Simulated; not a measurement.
# CH6BBrFN: two geometries relaxed, part 2 of 4

Are the two ends of the reaction (ligand exchange) separate minima, and which lies lower? Each is relaxed from a guess. Meant to form: B1–Br10, H11–F2; to break: B1–F2, H11–Br10. The start is a guess near the saddle point, from which both ends are pulled out.

RKS B3LYP/def2-SVP. The steps go on from the part before.

## 3. Pulling towards end B

Springs on the bonds that form and break draw the guess towards this end; the thresholds are loose.

The input, input.yaml:

```yaml
crystal:
  periodic: [false, false, false]
  atoms:
    - { symbol: B, position_ang: [0.0, 0.0, 0.0] }
    - { symbol: F, position_ang: [0.0, 0.0, 1.67] }
    - { symbol: C, position_ang: [1.3856, 0.0, -0.8] }
    - { symbol: H, position_ang: [1.7152, -1.0462, -0.9702] }
    - { symbol: H, position_ang: [1.2491, 0.508, -1.7774] }
    - { symbol: H, position_ang: [2.1552, 0.5381, -0.2082] }
    - { symbol: "N", position_ang: [-1.3423, 0.0, -0.775] }
    - { symbol: H, position_ang: [-2.0112, -0.8164, -0.6764] }
    - { symbol: H, position_ang: [-1.5914, 0.8164, -1.4036] }
    - { symbol: Br, position_ang: [-0.2927, 2.2013, 0.7379] }
    - { symbol: H, position_ang: [-0.1405, 1.0564, 1.7044] }
basis:
  gaussian: { orbitals: def2-SVP }
hamiltonian:
  xc: b3lyp
relax:
  f_tol: 0.15
  max_steps: 25
  restrain:
    - { distance: [0, 9], at: 2.04, k: 30.0 }
    - { distance: [10, 1], at: 0.92, k: 30.0 }
    - { distance: [0, 1], at: 2.52, k: 30.0 }
    - { distance: [10, 9], at: 2.75, k: 30.0 }
output:
  orbitals: {}
```

Run with:

```bash
> dft run input.yaml --threads 4 --pin off --max-ram 5120MiB --backend cpu --events-out ev --progress --plain --runs-dir out
```

What it wrote:

```text
Warning: RAYON_NUM_THREADS=4 ignored (pool sized by the plan → 4); use --threads N
The last accepted step is kept in <dir> (removed where the run ends without a failure and the disk answers)
Engine: dft, aarch64-unknown-linux-gnu
Functional definition: B3LYP
  parameter a0 = 0.2
  parameter ax = 0.72
  parameter ac = 0.81
  exchange = (1 - a0 - ax)*slater_x + ax*b88_x + a0*exact_x
  correlation = (1 - ac)*vwn_rpa_c + ac*lyp_c
1297 factors; integrals over basis functions are off by at most 3.3e-4 eV
mean field evaluation 1: about -76042.6055 eV, gradient 6.7e1 eV
mean field evaluation 2: about -76030.6740 eV, gradient 9.4e1 eV
mean field evaluation 4: about -76051.9711 eV, gradient 4.3e0 eV
mean field evaluation 8: about -76052.0431 eV, gradient 1.9e-1 eV
mean field evaluation 16: about -76052.0432 eV, gradient 6.0e-5 eV
mean field -76052.04320641 eV, -2794.8610379090 hartree, gradient 6.0e-5 eV, S^2 0.000000; 0 other end points of the search recorded, 0 dependent functions left out
the calculation of the forces begins
reference -76052.04345708 eV, -2794.8610471210 hartree; 34, 34 occupied and 84, 84 virtual orbitals, 1297 factors
relax step   1: F+E_penalty+E_count = -76052.04320641 eV  Δ(F+E_penalty+E_count) = +0.000e0 eV  max|allowed force component| = 5.425e0 eV/Å  E_restraint = 35.72138468 eV  max|allowed force component, restraints' pulls added| = 3.206e1 eV/Å  Δτ_max = 0.0000 Å  (27 SCF iters, accepted)
  distance B 0 - Br 9 = 2.3401 Å
  distance H 10 - F 1 = 1.0663 Å
  distance B 0 - F 1 = 1.6700 Å
  distance H 10 - Br 9 = 1.5060 Å
these checks for a lower state are left out or cut short: starts, cluster_reference, orbital_swaps, neighbouring_geometries, increment
1297 factors; integrals over basis functions are off by at most 3.6e-4 eV
mean field -76053.05445412 eV, -2794.8982005770 hartree, gradient 2.1e-5 eV, S^2 0.000000; 0 other end points of the search recorded, 0 dependent functions left out
the calculation of the forces begins
reference -76053.05470354 eV, -2794.8982097431 hartree; 34, 34 occupied and 84, 84 virtual orbitals, 1297 factors
relax step   2: F+E_penalty+E_count = -76053.05445412 eV  Δ(F+E_penalty+E_count) = -1.011e0 eV  max|allowed force component| = 2.248e0 eV/Å  E_restraint = 18.43443672 eV  max|allowed force component, restraints' pulls added| = 2.125e1 eV/Å  Δτ_max = 0.1949 Å  (36 SCF iters, accepted)
  distance B 0 - Br 9 = 2.3249 Å
  distance H 10 - F 1 = 0.9967 Å
  distance B 0 - F 1 = 1.9019 Å
  distance H 10 - Br 9 = 1.8783 Å
these checks for a lower state are left out or cut short: starts, cluster_reference, orbital_swaps, neighbouring_geometries, increment
1297 factors; integrals over basis functions are off by at most 5.7e-4 eV
mean field evaluation 32: about -76053.4681 eV, gradient 2.1e-5 eV
mean field -76053.46805563 eV, -2794.9134001522 hartree, gradient 2.1e-5 eV, S^2 0.000000; 0 other end points of the search recorded, 0 dependent functions left out
the calculation of the forces begins
reference -76053.46830651 eV, -2794.9134093718 hartree; 34, 34 occupied and 84, 84 virtual orbitals, 1297 factors
relax step   3: F+E_penalty+E_count = -76053.46805563 eV  Δ(F+E_penalty+E_count) = -4.136e-1 eV  max|allowed force component| = 3.255e0 eV/Å  E_restraint = 6.56664551 eV  max|allowed force component, restraints' pulls added| = 1.292e1 eV/Å  Δτ_max = 0.1948 Å  (35 SCF iters, accepted)
  distance B 0 - Br 9 = 2.2452 Å
  distance H 10 - F 1 = 0.9002 Å
  distance B 0 - F 1 = 2.1746 Å
  distance H 10 - Br 9 = 2.2247 Å
these checks for a lower state are left out or cut short: starts, cluster_reference, orbital_swaps, neighbouring_geometries, increment
1297 factors; integrals over basis functions are off by at most 5.5e-4 eV
mean field -76053.78923484 eV, -2794.9252032706 hartree, gradient 1.8e-5 eV, S^2 0.000000; 0 other end points of the search recorded, 0 dependent functions left out
the calculation of the forces begins
reference -76053.78948504 eV, -2794.9252124650 hartree; 34, 34 occupied and 84, 84 virtual orbitals, 1297 factors
relax step   4: F+E_penalty+E_count = -76053.78923484 eV  Δ(F+E_penalty+E_count) = -3.212e-1 eV  max|allowed force component| = 1.299e0 eV/Å  E_restraint = 0.68299961 eV  max|allowed force component, restraints' pulls added| = 4.606e0 eV/Å  Δτ_max = 0.1942 Å  (28 SCF iters, accepted)
  distance B 0 - Br 9 = 2.1141 Å
  distance H 10 - F 1 = 0.9140 Å
  distance B 0 - F 1 = 2.4354 Å
  distance H 10 - Br 9 = 2.5687 Å
these checks for a lower state are left out or cut short: starts, cluster_reference, orbital_swaps, neighbouring_geometries, increment
1297 factors; integrals over basis functions are off by at most 4.9e-4 eV
mean field -76054.15174090 eV, -2794.9385251226 hartree, gradient 1.3e-5 eV, S^2 0.000000; 0 other end points of the search recorded, 0 dependent functions left out
the calculation of the forces begins
reference -76054.15198949 eV, -2794.9385342580 hartree; 34, 34 occupied and 84, 84 virtual orbitals, 1297 factors
relax step   5: F+E_penalty+E_count = -76054.15174090 eV  Δ(F+E_penalty+E_count) = -3.625e-1 eV  max|allowed force component| = 1.455e0 eV/Å  E_restraint = 0.01266635 eV  max|allowed force component, restraints' pulls added| = 1.502e0 eV/Å  Δτ_max = 0.1946 Å  (28 SCF iters, accepted)
  distance B 0 - Br 9 = 2.0422 Å
  distance H 10 - F 1 = 0.9463 Å
  distance B 0 - F 1 = 2.5305 Å
  distance H 10 - Br 9 = 2.7560 Å
these checks for a lower state are left out or cut short: starts, cluster_reference, orbital_swaps, neighbouring_geometries, increment
1297 factors; integrals over basis functions are off by at most 4.9e-4 eV
mean field -76054.46173604 eV, -2794.9499172339 hartree, gradient 1.8e-5 eV, S^2 0.000000; 0 other end points of the search recorded, 0 dependent functions left out
the calculation of the forces begins
reference -76054.46198400 eV, -2794.9499263463 hartree; 34, 34 occupied and 84, 84 virtual orbitals, 1297 factors
relax step   6: F+E_penalty+E_count = -76054.46173604 eV  Δ(F+E_penalty+E_count) = -3.100e-1 eV  max|allowed force component| = 9.339e-1 eV/Å  E_restraint = 0.00302505 eV  max|allowed force component, restraints' pulls added| = 9.339e-1 eV/Å  Δτ_max = 0.1947 Å  (27 SCF iters, accepted)
  distance B 0 - Br 9 = 2.0351 Å
  distance H 10 - F 1 = 0.9188 Å
  distance B 0 - F 1 = 2.5325 Å
  distance H 10 - Br 9 = 2.7544 Å
these checks for a lower state are left out or cut short: starts, cluster_reference, orbital_swaps, neighbouring_geometries, increment
1297 factors; integrals over basis functions are off by at most 4.7e-4 eV
mean field -76054.69213857 eV, -2794.9583843706 hartree, gradient 1.2e-5 eV, S^2 0.000000; 0 other end points of the search recorded, 0 dependent functions left out
the calculation of the forces begins
reference -76054.69238824 eV, -2794.9583935458 hartree; 34, 34 occupied and 84, 84 virtual orbitals, 1297 factors
relax step   7: F+E_penalty+E_count = -76054.69213857 eV  Δ(F+E_penalty+E_count) = -2.304e-1 eV  max|allowed force component| = 7.995e-1 eV/Å  E_restraint = 0.00453770 eV  max|allowed force component, restraints' pulls added| = 7.995e-1 eV/Å  Δτ_max = 0.2000 Å  (28 SCF iters, accepted)
  distance B 0 - Br 9 = 2.0338 Å
  distance H 10 - F 1 = 0.9303 Å
  distance B 0 - F 1 = 2.5312 Å
  distance H 10 - Br 9 = 2.7557 Å
these checks for a lower state are left out or cut short: starts, cluster_reference, orbital_swaps, neighbouring_geometries, increment
1297 factors; integrals over basis functions are off by at most 4.8e-4 eV
mean field evaluation 64: about -76054.8398 eV, gradient 2.4e-1 eV
mean field -76054.84014961 eV, -2794.9638236758 hartree, gradient 2.2e-5 eV, S^2 0.000000; 0 other end points of the search recorded, 0 dependent functions left out
the calculation of the forces begins
reference -76054.84040007 eV, -2794.9638328803 hartree; 34, 34 occupied and 84, 84 virtual orbitals, 1297 factors
relax step   8: F+E_penalty+E_count = -76054.84014961 eV  Δ(F+E_penalty+E_count) = -1.480e-1 eV  max|allowed force component| = 1.057e0 eV/Å  E_restraint = 0.00419104 eV  max|allowed force component, restraints' pulls added| = 1.057e0 eV/Å  Δτ_max = 0.1950 Å  (27 SCF iters, accepted)
  distance B 0 - Br 9 = 2.0310 Å
  distance H 10 - F 1 = 0.9272 Å
  distance B 0 - F 1 = 2.5303 Å
  distance H 10 - Br 9 = 2.7437 Å
these checks for a lower state are left out or cut short: starts, cluster_reference, orbital_swaps, neighbouring_geometries, increment
1297 factors; integrals over basis functions are off by at most 4.8e-4 eV
mean field -76054.91420786 eV, -2794.9665452664 hartree, gradient 1.3e-5 eV, S^2 0.000000; 0 other end points of the search recorded, 0 dependent functions left out
the calculation of the forces begins
reference -76054.91445498 eV, -2794.9665543479 hartree; 34, 34 occupied and 84, 84 virtual orbitals, 1297 factors
relax step   9: F+E_penalty+E_count = -76054.91420786 eV  Δ(F+E_penalty+E_count) = -7.406e-2 eV  max|allowed force component| = 5.978e-1 eV/Å  E_restraint = 0.00546791 eV  max|allowed force component, restraints' pulls added| = 5.978e-1 eV/Å  Δτ_max = 0.2000 Å  (27 SCF iters, accepted)
  distance B 0 - Br 9 = 2.0259 Å
  distance H 10 - F 1 = 0.9259 Å
  distance B 0 - F 1 = 2.5312 Å
  distance H 10 - Br 9 = 2.7475 Å
these checks for a lower state are left out or cut short: starts, cluster_reference, orbital_swaps, neighbouring_geometries, increment
1297 factors; integrals over basis functions are off by at most 5.1e-4 eV
mean field -76054.92754161 eV, -2794.9670352726 hartree, gradient 1.3e-5 eV, S^2 0.000000; 0 other end points of the search recorded, 0 dependent functions left out
the calculation of the forces begins
reference -76054.92778911 eV, -2794.9670443683 hartree; 34, 34 occupied and 84, 84 virtual orbitals, 1297 factors
relax step  10: F+E_penalty+E_count = -76054.92754161 eV  Δ(F+E_penalty+E_count) = -1.333e-2 eV  max|allowed force component| = 1.209e0 eV/Å  E_restraint = 0.02681733 eV  max|allowed force component, restraints' pulls added| = 2.400e0 eV/Å  Δτ_max = 0.1804 Å  (28 SCF iters, rejected (line search))
  distance B 0 - Br 9 = 2.0276 Å
  distance H 10 - F 1 = 0.9571 Å
  distance B 0 - F 1 = 2.5360 Å
  distance H 10 - Br 9 = 2.7475 Å
these checks for a lower state are left out or cut short: starts, cluster_reference, orbital_swaps, neighbouring_geometries, increment
1297 factors; integrals over basis functions are off by at most 4.9e-4 eV
mean field -76054.95130904 eV, -2794.9679087098 hartree, gradient 2.0e-5 eV, S^2 0.000000; 0 other end points of the search recorded, 0 dependent functions left out
the calculation of the forces begins
reference -76054.95155583 eV, -2794.9679177789 hartree; 34, 34 occupied and 84, 84 virtual orbitals, 1297 factors
relax step  11: F+E_penalty+E_count = -76054.95130904 eV  Δ(F+E_penalty+E_count) = -3.710e-2 eV  max|allowed force component| = 4.565e-1 eV/Å  E_restraint = 0.00484019 eV  max|allowed force component, restraints' pulls added| = 2.560e-1 eV/Å  Δτ_max = 0.0876 Å  (28 SCF iters, accepted)
  distance B 0 - Br 9 = 2.0275 Å
  distance H 10 - F 1 = 0.9269 Å
  distance B 0 - F 1 = 2.5277 Å
  distance H 10 - Br 9 = 2.7423 Å
these checks for a lower state are left out or cut short: starts, cluster_reference, orbital_swaps, neighbouring_geometries, increment
1297 factors; integrals over basis functions are off by at most 5.0e-4 eV
mean field evaluation 96: about -76054.9581 eV, gradient 2.2e-5 eV
mean field -76054.95809670 eV, -2794.9681581517 hartree, gradient 2.2e-5 eV, S^2 0.000000; 0 other end points of the search recorded, 0 dependent functions left out
the calculation of the forces begins
reference -76054.95834290 eV, -2794.9681671994 hartree; 34, 34 occupied and 84, 84 virtual orbitals, 1297 factors
relax step  12: F+E_penalty+E_count = -76054.95809670 eV  Δ(F+E_penalty+E_count) = -6.788e-3 eV  max|allowed force component| = 4.424e-1 eV/Å  E_restraint = 0.00574992 eV  max|allowed force component, restraints' pulls added| = 1.264e-1 eV/Å  Δτ_max = 0.1000 Å  (28 SCF iters, accepted)
  distance B 0 - Br 9 = 2.0274 Å
  distance H 10 - F 1 = 0.9281 Å
  distance B 0 - F 1 = 2.5313 Å
  distance H 10 - Br 9 = 2.7444 Å
1297 factors; integrals over basis functions are off by at most 5.0e-4 eV
mean field -76054.95809670 eV, -2794.9681581517 hartree, gradient 2.2e-5 eV, S^2 0.000000; 1 other end points of the search recorded, 0 dependent functions left out
the calculation of the forces begins
reference -76054.95834290 eV, -2794.9681671994 hartree; 34, 34 occupied and 84, 84 virtual orbitals, 1297 factors
Total energy: -76054.95834290 eV, -2794.9681671994 hartree
Atom 0 at    -0.106910     0.637052    -0.512722 Å, force    -0.021766     0.440883    -0.261318 eV/Å
Atom 1 at     0.059097    -0.104602     1.901805 Å, force     0.031137    -0.207898     0.287115 eV/Å
Atom 2 at     1.307441     0.023672    -0.793205 Å, force     0.010532    -0.007031     0.003548 eV/Å
Atom 3 at     1.259808    -1.067443    -0.945447 Å, force     0.012777     0.000034    -0.013545 eV/Å
Atom 4 at     1.722860     0.477969    -1.710846 Å, force    -0.004916    -0.017870     0.011974 eV/Å
Atom 5 at     2.024522     0.224326     0.016884 Å, force    -0.041570     0.006337    -0.003396 eV/Å
Atom 6 at    -1.330615     0.059239    -0.824664 Å, force    -0.024471     0.060033     0.054008 eV/Å
Atom 7 at    -1.412491    -0.910267    -1.109834 Å, force    -0.003347     0.008812    -0.002133 eV/Å
Atom 8 at    -2.213617     0.536908    -0.683828 Å, force     0.022750    -0.064431    -0.024481 eV/Å
Atom 9 at    -0.206926     2.583318     0.046189 Å, force     0.041415    -0.442376     0.044026 eV/Å
Atom 10 at     0.023832     0.797428     2.117169 Å, force    -0.022541     0.223508    -0.095798 eV/Å
Dipole moment:    -0.257950    -0.277050    -0.056756 e Å
```

It took 25 s on 4 threads of Arm Neoverse V2, shared host; peak memory 0.31 GiB.

Relaxation path:

```
step  energy from step 1 (eV)  largest force component (eV/Å)
   1                   0.0000                          5.4248
   2                  -1.0112                          2.2478
   3                  -1.4248                          3.2549
   4                  -1.7460                          1.2992
   5                  -2.1085                          1.4555
   6                  -2.4185                          0.9339
   7                  -2.6489                          0.7995
   8                  -2.7969                          1.0565
   9                  -2.8710                          0.5978
 10x                  -2.8843                          1.2092
  11                  -2.9081                          0.4565
  12                  -2.9149                          0.4424
```

Step 1 is the start. 1 step was tried and not accepted (10; marked x where the table lists them). Energies and forces in the table leave out the springs, which the log lists apart; the run stops on the force with the springs' pull added.

After: Bond lengths: B1–C3 1.567 Å, C3–H4 1.103 Å, C3–H5 1.105 Å, C3–H6 1.100 Å, B1–N7 1.389 Å, N7–H8 1.014 Å, N7–H9 1.014 Å, B1–Br10 2.027 Å, F2–H11 0.928 Å. Angles: B1–C3–H4 111.9°, B1–C3–H5 109.1°, B1–C3–H6 112.6°, H4–C3–H5 108.0°, H4–C3–H6 108.1°, H5–C3–H6 106.9°, C3–B1–N7 126.3°, C3–B1–Br10 118.0°, N7–B1–Br10 114.7°, B1–N7–H8 122.2°, B1–N7–H9 122.7°, H8–N7–H9 114.8°.

Pairs that crossed the distance rule for bonds on the way: came closer F2–H11; moved apart B1–F2, Br10–H11.

(Part 2 of 4 ends here.)
